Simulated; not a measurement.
# TbAuO3: what a guessed cell relaxes into, part 2 of 4

Aim: relax a trial structure of TbAuO3 and see where it ends.

DFT PBE, scalar-relativistic, plane waves, PAW; 4f electrons in the core of a trivalent norm-conserving potential. Earlier steps stand in the parts before.

## Step 4: A loose first relaxation

Contents of input.yaml:

```yaml
crystal:
  lattice:
    - [4.4229296, 0.0, 0.0]
    - [0.0, 4.4229296, 0.0]
    - [0.0, 0.0, 4.4229296]
  atoms:
    - { symbol: Tb, position: [0.5, 0.5, 0.5] }
    - { symbol: Au, position: [0.0, 0.0, 0.0] }
    - { symbol: O, position: [0.5, 0.0, 0.0] }
    - { symbol: O, position: [0.0, 0.5, 0.0] }
    - { symbol: O, position: [0.0, 0.0, 0.5] }
basis:
  ecutwfc: 690
kpoints:
  mp_grid: { grid: [4, 4, 4] }
hamiltonian:
  xc: pbe
  pseudopotentials:
    kind: paw
    paw: { Tb: "pseudopotentials/pbe/nc/lanthanide_3plus/Tb.nc.paw" }
scf:
  occupations: { method: gaussian, width: 0.1 }
  lower_state_search: "off"
output:
  forces: true
  stress: true
  eigenvalues: true
relax:
  adjacent_minimum: "off"
  f_tol: 0.04
  max_steps: 70
  cell: { stress_tol: 0.4 }
```

On the command line:

```sh
$ dft run input.yaml --threads 1 --pin off --max-ram 2560MiB --backend cpu --events-out ev --progress --plain --runs-dir out
```

Output:

```text
Warning: RAYON_NUM_THREADS=1 ignored (pool sized by the plan → 1); use --threads N
Tb: read from a norm-conserving record beside PAW files; such a site has no one-centre terms, and under a hybrid no exact exchange with its core (scaled_semilocal), whatever hamiltonian.pseudopotentials.frozen_core_exchange says
Engine: dft, aarch64-unknown-linux-gnu
Pseudopotentials: kind: paw
Pseudopotential: Tb, nc, valence charge 11, recommended cutoff 680.284656 eV (normal), <dir>
Pseudopotential: Au, paw, valence charge 19, recommended cutoff 420 eV (normal), Au.paw
Pseudopotential: O, paw, valence charge 6, recommended cutoff 420 eV (normal), O.paw
Functional definition: PBE
  parameter kappa = 0.804
  parameter beta = 0.06672455060314922
  exchange = pbe_x(kappa = kappa, mu = beta*pi^2/3)
  correlation = pbe_c(beta = beta)
Crystal: 5 atoms, lattice volume = 86.523 Å³
Basis set: ecut = 690 eV, 3575 PW (Γ), exchange–correlation on 80×80×80 points (8 copies of the dense FFT grid, shifted against one another)
Bands: 29, of which v1, the nominal top of the filled ones, is band 24 counted from 1 (23 counted from 0)
Symmetry: 48 space group operations
Space group: Pm-3m (ITA 221), of the structure as read, at distance tolerance 4.4e-5 Å
k-points: 10 of 64
Non-local potential: Tb, projectors of the file, l = 0: 2, l = 1: 2, l = 2: 2, l = 3: 1
Non-local potential: Au, projectors of the file, l = 0: 3, l = 1: 2, l = 2: 2, l = 3: 1
Non-local potential: O, projectors of the file, l = 0: 2, l = 1: 2, l = 2: 1
PAW form: soft (Blöchl's): semilocal exchange-correlation on the pseudo side does not see the compensation charge
PAW one-centre angular grid: Au, 590 points (default); XC on 64 Gauss nodes
PAW one-centre angular grid: O, 110 points (default); XC on 64 Gauss nodes
Initial density: superposition of atomic densities (chi_scale 0.1, normalization cell, long waves kept (reshape's long-wave potential 0.06 eV rms))
Initial wavefunctions: pseudopotential atomic-orbital guess
Functional: x = pbe(κ = 0.804, μ = 0.2195149727645171), c = pbe(β = 0.06672455060314922)
SCF iter   1: F=—  HF=-16011.943592 eV  |F-HF|=—  |Δ(HF+E_count)|=         —  Δρ=9.49e-2  dr2=1.11e1  ethr=3.10e-3  ⟨swp⟩=5.8  Hψ=1129  notcnv=0
preconditioner: auto → Kerker (q_TF=auto, 2.473 Å⁻¹)  [metal: Δε(μ)=0.038 eV  Ē_g=12.312 eV  σ=0.100 eV  W_gap=0.21  n_scr=26 (ndim 8)  ℏωp=24.6 eV  f_vac=0.000  D(μ)=6.53/eV (n_scr^D=80)]
SCF iter   2: F=—  HF=-16009.839717 eV  |F-HF|=—  |Δ(HF+E_count)|=    2.10e0  Δρ=4.46e-2  dr2=3.64e0  ethr=3.10e-3  ⟨swp⟩=2.9  Hψ=617  notcnv=0  defer=5
SCF iter   3: F=—  HF=-16008.786104 eV  |F-HF|=—  |Δ(HF+E_count)|=    1.05e0  Δρ=1.46e-2  dr2=5.48e-1  ethr=3.10e-3  ⟨swp⟩=3.5  Hψ=695  notcnv=0  defer=5
SCF iter   4: F=—  HF=-16008.618003 eV  |F-HF|=—  |Δ(HF+E_count)|=   1.68e-1  Δρ=5.69e-3  dr2=3.35e-2  ethr=1.14e-3  ⟨swp⟩=3.7  Hψ=556  notcnv=0  defer=5
SCF iter   5: F=—  HF=-16008.614730 eV  |F-HF|=—  |Δ(HF+E_count)|=   3.27e-3  Δρ=1.65e-3  dr2=4.71e-3  ethr=6.98e-5  ⟨swp⟩=3.1  Hψ=545  notcnv=0  defer=5
SCF iter   6: F=—  HF=-16008.614150 eV  |F-HF|=—  |Δ(HF+E_count)|=   5.80e-4  Δρ=8.03e-4  dr2=9.45e-4  ethr=9.81e-6  ⟨swp⟩=2.4  Hψ=432  notcnv=0  defer=5
SCF iter   7: F=—  HF=-16008.613993 eV  |F-HF|=—  |Δ(HF+E_count)|=   1.56e-4  Δρ=9.58e-5  dr2=9.10e-6  ethr=1.97e-6  ⟨swp⟩=2.7  Hψ=409  notcnv=0  defer=5
SCF iter   8: F=—  HF=-16008.613934 eV  |F-HF|=—  |Δ(HF+E_count)|=   5.92e-5  Δρ=2.72e-5  dr2=8.69e-7  ethr=1.90e-8  ⟨swp⟩=2.9  Hψ=504  notcnv=0  defer=5
SCF iter   9: F=—  HF=-16008.613935 eV  |F-HF|=—  |Δ(HF+E_count)|=   2.89e-7  Δρ=1.53e-5  dr2=3.39e-7  ethr=2.08e-10  ⟨swp⟩=10.5  Hψ=1499  notcnv=0
SCF iter  10: F=-16008.613935 eV  HF=-16008.613935 eV  |F-HF|=4.13e-9  |Δ(HF+E_count)|=   1.52e-8  Δρ=2.87e-6  dr2=1.05e-8  ethr=2.08e-10  ⟨swp⟩=3.9  Hψ=1143  notcnv=0
SCF 1 converged in 10 iterations: F = -16008.613935 eV  dr2 = 1.05e-8
relax step   1: F+E_penalty+E_count = -16008.61393453 eV  Δ(F+E_penalty+E_count) = +0.000e0 eV  max|allowed force component| = 3.852e-29 eV/Å  Δτ_max = 0.0000 Å  P = -19.920 GPa  Ω = 86.523 Å³  (10 SCF iters, dr2 threshold 1.00e-7 eV, accepted)
Crystal: 5 atoms, lattice volume = 74.476 Å³
Basis set: ecut = 690 eV, 3071 PW (Γ), exchange–correlation on 80×80×80 points (8 copies of the dense FFT grid, shifted against one another)
Initial density: handed on by an earlier stage of this run
Initial wavefunctions: those handed on with the density
iter 1 solved again at ethr=4.18e-4 eV; its pass at ethr=3.10e-3 eV (dr2=2.01e-1 eV) is discarded
SCF iter   1: F=—  HF=-16009.793167 eV  |F-HF|=—  |Δ(HF+E_count)|=         —  Δρ=1.65e-2  dr2=2.01e-1  ethr=4.18e-4  ⟨swp⟩=1.4  Hψ=1715  notcnv=0
preconditioner: auto → Kerker (q_TF=auto, 2.536 Å⁻¹)  [metal: Δε(μ)=0.061 eV  Ē_g=11.756 eV  σ=0.100 eV  W_gap=0.33  n_scr=18 (ndim 8)  ℏωp=26.5 eV  f_vac=0.000  D(μ)=6.08/eV (n_scr^D=80)]
SCF iter   2: F=—  HF=-16009.759114 eV  |F-HF|=—  |Δ(HF+E_count)|=   3.41e-2  Δρ=5.90e-3  dr2=2.98e-2  ethr=4.18e-4  ⟨swp⟩=2.1  Hψ=419  notcnv=0
SCF iter   3: F=—  HF=-16009.755020 eV  |F-HF|=—  |Δ(HF+E_count)|=   4.09e-3  Δρ=1.77e-3  dr2=2.15e-3  ethr=6.22e-5  ⟨swp⟩=2.2  Hψ=414  notcnv=0
SCF iter   4: F=—  HF=-16009.755176 eV  |F-HF|=—  |Δ(HF+E_count)|=   1.56e-4  Δρ=3.40e-4  dr2=7.64e-5  ethr=4.47e-6  ⟨swp⟩=3.0  Hψ=587  notcnv=0
SCF iter   5: F=—  HF=-16009.755152 eV  |F-HF|=—  |Δ(HF+E_count)|=   2.39e-5  Δρ=7.64e-5  dr2=4.66e-6  ethr=1.59e-7  ⟨swp⟩=2.5  Hψ=457  notcnv=0
SCF iter   6: F=—  HF=-16009.755155 eV  |F-HF|=—  |Δ(HF+E_count)|=   2.89e-6  Δρ=2.27e-5  dr2=5.56e-7  ethr=1.04e-9  ⟨swp⟩=7.7  Hψ=1444  notcnv=0
SCF iter   7: F=-16009.755155 eV  HF=-16009.755155 eV  |F-HF|=3.52e-8  |Δ(HF+E_count)|=   1.59e-7  Δρ=7.92e-6  dr2=7.78e-8  ethr=1.04e-9  ⟨swp⟩=5.0  Hψ=1070  notcnv=0
SCF 2 converged in 7 iterations: F = -16009.755155 eV  dr2 = 7.78e-8
relax step   2: F+E_penalty+E_count = -16009.75515498 eV  Δ(F+E_penalty+E_count) = -1.141e0 eV  max|allowed force component| = 8.562e-29 eV/Å  Δτ_max = 0.0000 Å  P = -8.505 GPa  Ω = 74.476 Å³  energy of the carried Pulay correction = +4.343e-4 eV  (7 SCF iters, dr2 threshold 5.00e-7 eV, accepted)
Crystal: 5 atoms, lattice volume = 67.497 Å³
Basis set: ecut = 690 eV, 2801 PW (Γ), exchange–correlation on 80×80×80 points (8 copies of the dense FFT grid, shifted against one another)
iter 1 solved again at ethr=1.98e-4 eV; its pass at ethr=3.10e-3 eV (dr2=9.53e-2 eV) is discarded
SCF iter   1: F=—  HF=-16009.886498 eV  |F-HF|=—  |Δ(HF+E_count)|=         —  Δρ=1.21e-2  dr2=9.65e-2  ethr=1.98e-4  ⟨swp⟩=1.9  Hψ=1529  notcnv=0
preconditioner: auto → Kerker (q_TF=auto, 2.578 Å⁻¹)  [metal: Δε(μ)=0.066 eV  Ē_g=12.348 eV  σ=0.100 eV  W_gap=0.36  n_scr=18 (ndim 8)  ℏωp=27.9 eV  f_vac=0.000  D(μ)=5.79/eV (n_scr^D=80)]
SCF iter   2: F=—  HF=-16009.868601 eV  |F-HF|=—  |Δ(HF+E_count)|=   1.79e-2  Δρ=4.86e-3  dr2=2.11e-2  ethr=1.98e-4  ⟨swp⟩=2.1  Hψ=419  notcnv=0
SCF iter   3: F=—  HF=-16009.864226 eV  |F-HF|=—  |Δ(HF+E_count)|=   4.37e-3  Δρ=1.46e-3  dr2=2.25e-3  ethr=4.39e-5  ⟨swp⟩=2.1  Hψ=427  notcnv=0
SCF iter   4: F=—  HF=-16009.863802 eV  |F-HF|=—  |Δ(HF+E_count)|=   4.25e-4  Δρ=2.61e-4  dr2=4.68e-5  ethr=4.69e-6  ⟨swp⟩=3.2  Hψ=586  notcnv=0
SCF iter   5: F=—  HF=-16009.863780 eV  |F-HF|=—  |Δ(HF+E_count)|=   2.16e-5  Δρ=6.39e-5  dr2=3.01e-6  ethr=9.74e-8  ⟨swp⟩=2.6  Hψ=525  notcnv=0
SCF iter   6: F=-16009.863780 eV  HF=-16009.863780 eV  |F-HF|=6.81e-8  |Δ(HF+E_count)|=   2.69e-7  Δρ=1.79e-5  dr2=2.33e-7  ethr=1.04e-9  ⟨swp⟩=7.7  Hψ=1338  notcnv=0
SCF 3 converged in 6 iterations: F = -16009.863780 eV  dr2 = 2.33e-7
relax step   3: F+E_penalty+E_count = -16009.86378025 eV  Δ(F+E_penalty+E_count) = -1.086e-1 eV  max|allowed force component| = 3.379e-30 eV/Å  Δτ_max = 0.0000 Å  P = +4.886 GPa  Ω = 67.497 Å³  energy of the carried Pulay correction = +7.170e-4 eV  (6 SCF iters, dr2 threshold 5.00e-7 eV, accepted)
Crystal: 5 atoms, lattice volume = 69.886 Å³
Basis set: ecut = 690 eV, 2897 PW (Γ), exchange–correlation on 80×80×80 points (8 copies of the dense FFT grid, shifted against one another)
iter 1 solved again at ethr=2.97e-5 eV; its pass at ethr=3.10e-3 eV (dr2=1.42e-2 eV) is discarded
SCF iter   1: F=—  HF=-16009.896357 eV  |F-HF|=—  |Δ(HF+E_count)|=         —  Δρ=4.71e-3  dr2=1.45e-2  ethr=2.97e-5  ⟨swp⟩=1.8  Hψ=1566  notcnv=0
preconditioner: auto → Kerker (q_TF=auto, 2.563 Å⁻¹)  [metal: Δε(μ)=0.067 eV  Ē_g=12.131 eV  σ=0.100 eV  W_gap=0.37  n_scr=18 (ndim 8)  ℏωp=27.4 eV  f_vac=0.000  D(μ)=6.04/eV (n_scr^D=80)]
SCF iter   2: F=—  HF=-16009.893708 eV  |F-HF|=—  |Δ(HF+E_count)|=   2.65e-3  Δρ=1.80e-3  dr2=2.65e-3  ethr=2.97e-5  ⟨swp⟩=2.3  Hψ=389  notcnv=0
SCF iter   3: F=—  HF=-16009.893227 eV  |F-HF|=—  |Δ(HF+E_count)|=   4.81e-4  Δρ=5.07e-4  dr2=1.92e-4  ethr=5.51e-6  ⟨swp⟩=2.4  Hψ=428  notcnv=0
SCF iter   4: F=—  HF=-16009.893183 eV  |F-HF|=—  |Δ(HF+E_count)|=   4.43e-5  Δρ=9.70e-5  dr2=4.90e-6  ethr=4.01e-7  ⟨swp⟩=3.1  Hψ=523  notcnv=0
iter 5 did not close the SCF: its close was put off for the readings that it lacked (scf_convergence_deferred on its scf_iter line)
SCF iter   5: F=-16009.893185 eV  HF=-16009.893185 eV  |F-HF|=5.84e-8  |Δ(HF+E_count)|=   2.39e-6  Δρ=2.63e-5  dr2=4.69e-7  ethr=1.02e-8  ⟨swp⟩=2.3  Hψ=477  notcnv=0
SCF iter   6: F=-16009.893185 eV  HF=-16009.893185 eV  |F-HF|=7.28e-9  |Δ(HF+E_count)|=   2.36e-7  Δρ=5.70e-6  dr2=1.98e-8  ethr=9.76e-10  ⟨swp⟩=3.8  Hψ=1238  notcnv=0
SCF 4 converged in 6 iterations: F = -16009.893185 eV  dr2 = 1.98e-8
relax step   4: F+E_penalty+E_count = -16009.89318515 eV  Δ(F+E_penalty+E_count) = -2.940e-2 eV  max|allowed force component| = 2.958e-30 eV/Å  Δτ_max = 0.0000 Å  P = -0.697 GPa  Ω = 69.886 Å³  energy of the carried Pulay correction = +6.174e-4 eV  (6 SCF iters, dr2 threshold 5.00e-7 eV, accepted)
Crystal: 5 atoms, lattice volume = 69.559 Å³
iter 1 solved again at ethr=4.91e-7 eV; its pass at ethr=3.10e-3 eV (dr2=2.36e-4 eV) is discarded
SCF iter   1: F=—  HF=-16009.894024 eV  |F-HF|=—  |Δ(HF+E_count)|=         —  Δρ=6.00e-4  dr2=2.59e-4  ethr=4.91e-7  ⟨swp⟩=2.6  Hψ=1417  notcnv=0
preconditioner: auto → Kerker (q_TF=auto, 2.565 Å⁻¹)  [metal: Δε(μ)=0.066 eV  Ē_g=12.166 eV  σ=0.100 eV  W_gap=0.36  n_scr=18 (ndim 8)  ℏωp=27.4 eV  f_vac=0.000  D(μ)=5.98/eV (n_scr^D=80)]
SCF iter   2: F=—  HF=-16009.893944 eV  |F-HF|=—  |Δ(HF+E_count)|=   7.98e-5  Δρ=2.48e-4  dr2=6.14e-5  ethr=4.91e-7  ⟨swp⟩=2.3  Hψ=425  notcnv=0
SCF iter   3: F=—  HF=-16009.893931 eV  |F-HF|=—  |Δ(HF+E_count)|=   1.34e-5  Δρ=7.15e-5  dr2=5.45e-6  ethr=1.28e-7  ⟨swp⟩=2.7  Hψ=426  notcnv=0
iter 4 did not close the SCF: its close was put off for the readings that it lacked (scf_convergence_deferred on its scf_iter line)
SCF iter   4: F=-16009.893930 eV  HF=-16009.893930 eV  |F-HF|=1.06e-8  |Δ(HF+E_count)|=   9.72e-7  Δρ=1.45e-5  dr2=9.17e-8  ethr=1.13e-8  ⟨swp⟩=2.5  Hψ=529  notcnv=0
iter 5 did not close the SCF: its close was put off for the readings that it lacked (scf_convergence_deferred on its scf_iter line)
SCF iter   5: F=-16009.893930 eV  HF=-16009.893930 eV  |F-HF|=2.04e-9  |Δ(HF+E_count)|=   2.75e-8  Δρ=3.17e-6  dr2=4.81e-9  ethr=1.91e-10  ⟨swp⟩=2.7  Hψ=460  notcnv=0
SCF iter   6: F=-16009.893930 eV  HF=-16009.893930 eV  |F-HF|=6.55e-11  |Δ(HF+E_count)|=   2.78e-9  Δρ=7.42e-7  dr2=2.98e-10  ethr=1.00e-11  ⟨swp⟩=2.5  Hψ=918  notcnv=0
SCF 5 converged in 6 iterations: F = -16009.893930 eV  dr2 = 2.98e-10
relax step   5: F+E_penalty+E_count = -16009.89393014 eV  Δ(F+E_penalty+E_count) = -7.450e-4 eV  max|allowed force component| = 3.543e-30 eV/Å  Δτ_max = 0.0000 Å  P = -0.015 GPa  Ω = 69.559 Å³  energy of the carried Pulay correction = +6.308e-4 eV  (6 SCF iters, dr2 threshold 5.00e-7 eV, accepted)
Basis set: ecut = 690 eV, 2897 PW (Γ), exchange–correlation on 72×72×72 points (8 copies of the dense FFT grid, shifted against one another)
Initial wavefunctions: pseudopotential atomic-orbital guess (no wavefunctions were taken with the density)
iter 1 solved again at ethr=5.30e-8 eV; its pass at ethr=3.10e-3 eV (dr2=2.54e-5 eV) is discarded
SCF iter   1: F=—  HF=-16009.892959 eV  |F-HF|=—  |Δ(HF+E_count)|=         —  Δρ=1.11e-4  dr2=5.06e-7  ethr=5.30e-8  ⟨swp⟩=5.0  Hψ=2159  notcnv=0
preconditioner: auto → Kerker (q_TF=auto, 2.565 Å⁻¹)  [metal: Δε(μ)=0.066 eV  Ē_g=12.167 eV  σ=0.100 eV  W_gap=0.36  n_scr=18 (ndim 8)  ℏωp=27.4 eV  f_vac=0.000  D(μ)=5.99/eV (n_scr^D=80)]
SCF iter   2: F=—  HF=-16009.893108 eV  |F-HF|=—  |Δ(HF+E_count)|=   1.49e-4  Δρ=5.81e-5  dr2=1.40e-7  ethr=1.05e-9  ⟨swp⟩=2.8  Hψ=522  notcnv=0
iter 3 did not close the SCF: its close was put off for the readings that it lacked (scf_convergence_deferred on its scf_iter line)
SCF iter   3: F=-16009.893109 eV  HF=-16009.893109 eV  |F-HF|=3.82e-10  |Δ(HF+E_count)|=   1.60e-6  Δρ=1.89e-6  dr2=1.42e-9  ethr=2.93e-10  ⟨swp⟩=2.6  Hψ=493  notcnv=0
iter 4 did not close the SCF: its close was put off for the readings that it lacked (scf_convergence_deferred on its scf_iter line)
SCF iter   4: F=-16009.893109 eV  HF=-16009.893109 eV  |F-HF|=5.82e-11  |Δ(HF+E_count)|=  6.55e-11  Δρ=8.36e-7  dr2=3.30e-10  ethr=2.95e-12  ⟨swp⟩=3.2  Hψ=525  notcnv=0
iter 5 did not close the SCF: its close was put off for the readings that it lacked (scf_convergence_deferred on its scf_iter line)
SCF iter   5: F=-16009.893109 eV  HF=-16009.893109 eV  |F-HF|=3.64e-12  |Δ(HF+E_count)|=  1.16e-10  Δρ=1.99e-7  dr2=1.55e-11  ethr=1.00e-12  ⟨swp⟩=2.2  Hψ=425  notcnv=0
SCF iter   6: F=-16009.893109 eV  HF=-16009.893109 eV  |F-HF|=0.00e0  |Δ(HF+E_count)|=  3.64e-12  Δρ=5.56e-8  dr2=2.64e-12  ethr=1.00e-12  ⟨swp⟩=2.5  Hψ=799  notcnv=0
SCF 6 converged in 6 iterations: F = -16009.893109 eV  dr2 = 2.64e-12
relax step   6: F+E_penalty+E_count = -16009.89310929 eV  Δ(F+E_penalty+E_count) = +8.208e-4 eV  max|allowed force component| = 5.062e-30 eV/Å  Δτ_max = 0.0000 Å  P = -0.006 GPa  Ω = 69.559 Å³  stress off target by 6.24e-3 GPa  SCF on the basis re-selected at this cell (its energy is not comparable with the rows above)  (6 SCF iters)
basis re-selected at this cell: Δ(F+E_penalty+E_count) = +8.208e-4 eV, ΔP = +0.009 GPa vs the last step (what re-selecting the basis moved, of the pressure what is left beyond the Pulay correction that the steps carried, after the strain that the cell walked since its last selection, with what the two solves' SCF thresholds leave and, on support functions, any second-order correction that the steps lacked; it is no measure of the basis error at this ecutwfc). The dense FFT grid was sized anew with the basis: this SCF ran on 36×36×36 points, the steps before it on 40×40×40, so part of this shift can come from that change (see relax.cell in the input reference). This SCF's stress stands 6.24e-3 GPa from its target on what of the cell is left free (relax.cell.stress_tol is 4.00e-1 GPa) and its largest allowed force component is 5.06e-30 eV/Å (relax.f_tol is 4.00e-2 eV/Å): within both
SCF converged after 6 iterations
Free energy (F): -16009.893109 eV
Harris-Foulkes:  -16009.893109 eV  (|F-HF|=0.00e0)
Internal energy: -16009.863174 eV  (E = F + TS)
E sigma→0 (E₀):  -16009.878142 eV
Entropy (-TS):   -0.029935 eV (-5.987 meV/atom)
Fermi energy:    13.488859 eV
--- Per-component energies (eV) ---
  E_band       = -414.975626
  E_kinetic    = 1397.958496
  E_local      = -4120.169835  (includes V_loc(G=0)·N_el)
  E_nonlocal   = 251.259700
  E_hartree    = 1636.440964
  E_xc         = -740.216871
  E_vxc        = -751.846375  (∫ρ·V_xc dr)
  E_paw        = -10178.664602  (= ΣΔE_a)
  E_vpaw       = -465.060107  (= ΣTr[D̂ρ^β])
  E_aug_tail   = 0.000659  (compensation charges beyond the density's cutoff)
  E_ewald      = -4256.471685
  E_smearing   = -0.029935  (= −TS)
  E_closure    = -0.000000  (closes the sum)
  Σ components = -16009.893109   (vs F -16009.893109, Δ=0.00e0)
--- Forces (eV/Å), atoms counted from 1 ---
  atom   1  Tb    -0.00000000     0.00000000    -0.00000000
  atom   2  Au     0.00000000     0.00000000     0.00000000
  atom   3  O      0.00000000     0.00000000     0.00000000
  atom   4  O      0.00000000    -0.00000000    -0.00000000
  atom   5  O      0.00000000    -0.00000000    -0.00000000
  max |Σ_I F_I| component: 2.73e-30 eV/Å
--- Stress (GPa, compression-positive) ---
       -0.006241       0.000000      -0.000000
        0.000000      -0.006241       0.000000
       -0.000000       0.000000      -0.006241
  P = ⅓ Tr σ = -0.0062 GPa (-0.062 kbar)
--- Band table (eV; the first three rows and the last of 10) ---
  k-point 0: bands = ["-93.4823", "-44.9560", "-44.9560", "-44.9560", "-35.1912", "-11.6540", "-11.6540", "-11.6540", "-6.8322", "-5.8058", "-5.8058", "7.2532", "7.2532", "7.2532", "8.0349", "8.0349", "8.0349", "9.5778", "9.5778", "9.5778", "9.8961", "9.8961", "9.8961", "10.0065", "10.0065", "13.3953", "13.3953", "13.5287", "15.3276"]
  k-point 1: bands = ["-93.4823", "-44.9568", "-44.9559", "-44.9559", "-35.1899", "-11.7232", "-11.6495", "-11.6495", "-6.5917", "-5.7912", "-5.7259", "5.5597", "7.0245", "7.0245", "7.5737", "7.5737", "8.0671", "8.4477", "9.0460", "9.6361", "9.6361", "10.0115", "10.5566", "10.5566", "11.9631", "14.0670", "14.2698", "15.1059", "15.2421"]
  k-point 2: bands = ["-93.4823", "-44.9575", "-44.9559", "-44.9559", "-35.1886", "-11.7901", "-11.6450", "-11.6450", "-6.3268", "-5.7764", "-5.6505", "4.3413", "6.7659", "6.7659", "7.3563", "7.3563", "7.9220", "8.0999", "8.6408", "9.5365", "9.5365", "10.0142", "11.2083", "11.2083", "12.6116", "14.8367", "15.0595", "15.1563", "16.3992"]
  k-point 9: bands = ["-93.4823", "-44.9573", "-44.9573", "-44.9573", "-35.1836", "-11.7199", "-11.7199", "-11.7199", "-5.6025", "-5.6025", "-5.6025", "4.2049", "4.4181", "4.4181", "5.6761", "5.6761", "5.6761", "10.5501", "10.5501", "10.5501", "11.3149", "11.3149", "11.3149", "14.4752", "14.4752", "14.4752", "15.9323", "15.9323", "16.0990"]
--- Relaxed structure (5 steps of the walk, 5 accepted, 1 SCFs on fresh bases) ---
  F+E_penalty+E_count = -16009.89310929 eV   max|allowed force component| = 5.062e-30 eV/Å   (the final SCF, on the basis selected at the relaxed cell)
  cell:  # Å, volume = 69.5586 Å³
    - [4.112604710313208, -2.046300565911439e-34, 2.279017100858229e-33]
    - [-4.614207158427753e-34, 4.112604710313208, -2.5679065925163143e-34]
    - [2.0222264416065976e-33, -2.5679065925163143e-34, 4.112604710313208]
  atoms:
    - { symbol: Tb, position: [0.5, 0.5, 0.5] }
    - { symbol: Au, position: [-6.16876369689098e-36, 2.54007916881668e-36, 3.0843818477662946e-36] }
    - { symbol: O, position: [0.5, -3.810118753384254e-36, -9.07171132591119e-38] }
    - { symbol: O, position: [1.542190922653462e-36, 0.5, 8.164540185727655e-37] }
    - { symbol: O, position: [6.350197906565842e-37, -3.356533187379224e-36, 0.5] }
```

Run time: 23 s. Hardware: 1 thread of Arm Neoverse V1, shared host; peak memory 0.34 GiB.

Step by step:

| step | E - E(step 1) (eV/cell) | largest force component (eV/Å) | pressure (GPa) | volume (Å³) |
| --- | --- | --- | --- | --- |
| 1 | 0.0000 | 0.0000 | -19.92 | 86.52 |
| 2 | -1.1412 | 0.0000 | -8.51 | 74.48 |
| 3 | -1.2498 | 0.0000 | 4.89 | 67.50 |
| 4 | -1.2793 | 0.0000 | -0.70 | 69.89 |
| 5 | -1.2800 | 0.0000 | -0.02 | 69.56 |
| 6 | -1.2792 | 0.0000 | -0.01 | 69.56 |

Step 1 is the start. Step 6 repeats the geometry before it on a plane-wave basis chosen anew for that cell, so its energy need not be comparable with the rows above.

|  | before | after | change |
| --- | --- | --- | --- |
| a (Å) | 4.423 | 4.113 | -7.0 % |
| b (Å) | 4.423 | 4.113 | -7.0 % |
| c (Å) | 4.423 | 4.113 | -7.0 % |
| volume (Å³/atom) | 17.30 | 13.91 | -19.6 % |
| shortest distance (Å) | 2.211 | 2.056 | -7.0 % |
| space group (0.01 Å) | Pm-3m | Pm-3m | same |

The run keeps the 48 symmetry operations of the start, so it could not have lowered the symmetry.

[end of part 2 of 4]
